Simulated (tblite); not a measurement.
# BSiNH4O (SMILES N[SiH]1BO1) at GFN1-xTB

What is the vertical singlet–triplet gap of BSiNH4O at GFN1-xTB? 

The calculation is run with tblite 0.8.0.

31 further runs of the same task are left out: 31 set aside as unsound or not needed.

### Step 1. Starting point

BSiNH4O has 8 atoms, charge 0, and is taken as a singlet. As SMILES, `N[SiH]1BO1`. The shape is that of a GFN2-xTB optimisation. This is one conformer, not always the lowest.

Bond lengths: N1–Si2 1.721 Å, Si2–B3 1.891 Å, Si2–O4 1.890 Å, B3–O4 1.304 Å, N1–H5 1.010 Å, N1–H6 1.007 Å, Si2–H7 1.456 Å, B3–H8 1.161 Å. Some angles: N1–Si2–B3 124.1°, N1–Si2–O4 110.6°, B3–Si2–O4 40.3°, Si2–B3–O4 69.8°, Si2–O4–B3 69.9°, N1–Si2–H7 104.7°, B3–Si2–H7 122.7°, O4–Si2–H7 98.6°, Si2–N1–H5 119.6°, Si2–N1–H6 121.0°.

### Step 2. Energy and gradient at GFN1-xTB

The input, job.py:

```python
import json
import numpy as np
from tblite.interface import Calculator
from tblite.interface import symbols_to_numbers

geometry = """
N     -0.955240     1.199980     0.199640
Si     0.550440     0.397750    -0.027140
B      0.728680    -1.336160    -0.760590
O      0.427730    -1.411530     0.505670
H     -1.364570     1.241670     1.121680
H     -1.682760     1.145120    -0.494950
H      1.395660     0.885380     1.053890
H      0.900050    -2.122220    -1.598210
"""
lines = [l.split() for l in geometry.strip().splitlines()]
symbols = [l[0] for l in lines]
numbers = np.array(symbols_to_numbers(symbols))
positions = np.array([l[1:4] for l in lines], float) / 0.5291772

calculator = Calculator("GFN1-xTB", numbers, positions, charge=0, uhf=0)
calculator.set("verbosity", 0)
calculator.set("accuracy", 0.1)
calculator.add("spin-polarization", 1.0)
res = calculator.singlepoint()

print(f"E(total): {res.get('energy') * 27.211386:.8f} eV")
eps = np.atleast_2d(res.get("orbital-energies")) * 27.211386
occ = np.atleast_2d(res.get("orbital-occupations"))
filled = occ.sum(axis=0) if eps.shape[0] == 1 else occ[0]
homo = np.nonzero(filled > 0.5)[0].max()
print("  MO   occupation   energy/eV")
for i in range(max(0, homo - 4), min(eps.shape[1], homo + 5)):
    print(f"{i + 1:4d} {filled[i]:10.4f} {eps[0, i]:12.4f}")
mu = res.get("dipole") * 2.541746
print(f"|mu|: {np.linalg.norm(mu):.4f} D, components " + " ".join(f"{c:.4f}" for c in mu))
q = res.get("charges")
g = res.get("gradient")
print("atom     charge      dE/dx        dE/dy        dE/dz   (Eh/bohr)")
for i, s in enumerate(symbols):
    print(f"{s:<2}{i + 1:<3} {q[i]:9.4f} {g[i, 0]:12.7f} {g[i, 1]:12.7f} {g[i, 2]:12.7f}")
print(f"gradient norm {np.linalg.norm(g):.6f} Eh/bohr")
out = {k: np.asarray(res.get(k)).tolist() for k in ("energy", "gradient", "charges", "dipole", "orbital-energies", "orbital-occupations")}
out.update(symbols=symbols, positions=(positions * 0.529177210903).tolist())
json.dump(out, open("results.json", "w"))
```

Launch:

```console
$ python job.py
```

Output:

```text
E(total): -363.53697393 eV
  MO   occupation   energy/eV
   7     1.0000     -14.0772
   8     1.0000     -13.2512
   9     1.0000     -12.5910
  10     1.0000     -11.3962
  11     1.0000     -10.2721
  12     0.0000      -6.6241
  13     0.0000      -6.0380
  14     0.0000      -3.4920
  15     0.0000      -2.4495
|mu|: 2.5140 D, components -1.3014 1.5809 -1.4585
atom     charge      dE/dx        dE/dy        dE/dz   (Eh/bohr)
N 1     -0.4961   -0.0030186    0.0076045    0.0008426
Si2      0.3102    0.0013480   -0.0022909   -0.0154021
B 3      0.3700   -0.0109600    0.0021004    0.0385803
O 4     -0.4796    0.0051450   -0.0080563   -0.0309867
H 5      0.2227    0.0020493   -0.0046573    0.0007221
H 6      0.2063    0.0031541   -0.0049170   -0.0011834
H 7     -0.0492    0.0027688    0.0011139    0.0029561
H 8     -0.0844   -0.0004866    0.0091028    0.0044711
gradient norm 0.056206 Eh/bohr
```

Run time: 0.21 s. Hardware: 1 thread of Intel Xeon at 2.70GHz, shared host.

### Step 3. The triplet at the same level

The input, run.py:

```python
import json
import numpy as np
from ase import Atoms
from ase.units import Bohr
from tblite.ase import TBLite
from ase.units import kJ, mol as mol_
from ase.units import Debye

molecule = Atoms(["N", "Si", "B", "O", "H", "H", "H", "H"], positions=Bohr * np.array([
    [-1.805142, 2.267634, 0.377265],
    [1.040181, 0.751639, -0.051287],
    [1.377006, -2.524976, -1.437307],
    [0.808293, -2.667405, 0.955578],
    [-2.578664, 2.346416, 2.119668],
    [-3.179956, 2.163963, -0.935320],
    [2.637415, 1.673126, 1.991563],
    [1.700848, -4.010415, -3.020179],
]))
start = molecule.get_positions()

molecule.calc = TBLite(
    method="GFN1-xTB",
    multiplicity=3,
    accuracy=0.1,
    spin_polarization=1.0,
)
print(f"E: {molecule.get_potential_energy() / (kJ / mol_):.6f} kJ/mol")
print(f"Dipole: {np.linalg.norm(molecule.get_dipole_moment()) / Debye:.4f} D")
print("Charges:", np.round(molecule.get_charges(), 4))
print("Forces (eV/angstrom):")
for a, F in zip(molecule, molecule.get_forces()):
    print(f"{a.symbol:<2} {F[0]:11.6f} {F[1]:11.6f} {F[2]:11.6f}")
json.dump(dict(energy=molecule.get_potential_energy(), forces=molecule.get_forces().tolist(), dipole=molecule.get_dipole_moment().tolist(), charges=molecule.get_charges().tolist(),
               symbols=molecule.get_chemical_symbols(), start=start.tolist(), final=molecule.positions.tolist()), open("results.json", "w"))
```

Launch:

```console
$ python run.py
```

Output:

```text
------------------------------------------------------------
  cycle        total energy    energy error   density error
------------------------------------------------------------
      1     -13.03689918399  -1.3166415E+01   5.1056428E-01
      2     -13.21472646777  -1.7782728E-01   2.5863414E-01
      3     -13.19375336866   2.0973099E-02   1.6096212E-01
      4     -13.22981883505  -3.6065466E-02   4.1664448E-02
      5     -13.23387924723  -4.0604122E-03   8.2450110E-03
      6     -13.23385569959   2.3547634E-05   5.4231084E-03
      7     -13.23389768993  -4.1990341E-05   3.8486997E-03
      8     -13.23395351921  -5.5829274E-05   1.2202905E-03
      9     -13.23395786721  -4.3480058E-06   3.9335613E-04
     10     -13.23395848175  -6.1453391E-07   5.2437589E-05
     11     -13.23395848521  -3.4618672E-09   1.3828824E-05
     12     -13.23395848535  -1.4458479E-10   8.0633202E-06
     13     -13.23395848554  -1.8513369E-10   4.5275185E-06
     14     -13.23395848562  -8.0282447E-11   8.5905113E-07
------------------------------------------------------------

 total:                                   0.007 sec
E: -34745.753223 kJ/mol
Dipole: 2.9540 D
Charges: [-0.4917  0.3549  0.2826 -0.4711  0.2215  0.2031 -0.0313 -0.0679]
Forces (eV/angstrom):
N     0.034407   -0.172416   -0.239141
Si    0.047243   -0.142696    1.026200
B    -0.452364   -1.172911   -4.380728
O    -0.113537    1.026122    3.734289
H     0.016428    0.181005   -0.066215
H    -0.171547    0.238155    0.049149
H    -0.071291    0.032950    0.181173
H     0.710662    0.009792   -0.304726
```

Wall time 0.23 s (1 thread of Intel Xeon at 2.70GHz, shared host).

### Step 4. Results

Level: GFN1-xTB.

| quantity | value |
| --- | --- |
| singlet: total energy | -13.35974 Eh |
| singlet: dipole moment | 2.51 D |
| singlet: HOMO energy | -10.27 eV |
| singlet: LUMO energy | -6.62 eV |
| singlet: HOMO–LUMO gap | 3.65 eV |
| singlet: largest force on an atom | 2.065 eV/Å |
| triplet: total energy | -13.23396 Eh |
| triplet: dipole moment | 2.95 D |
| triplet: largest force on an atom | 4.558 eV/Å |
| vertical energy of the triplet above the singlet | 3.423 eV |

At this shape the triplet lies 3.42 eV (79 kcal/mol) above the singlet. The largest force (singlet) is 2.07 eV/Å: the shape isn't a stationary point for this species at this level. Mulliken charges (singlet) run from -0.50 on N1 to +0.37 on B3. Mulliken charges (triplet) run from -0.49 on N1 to +0.35 on Si2.
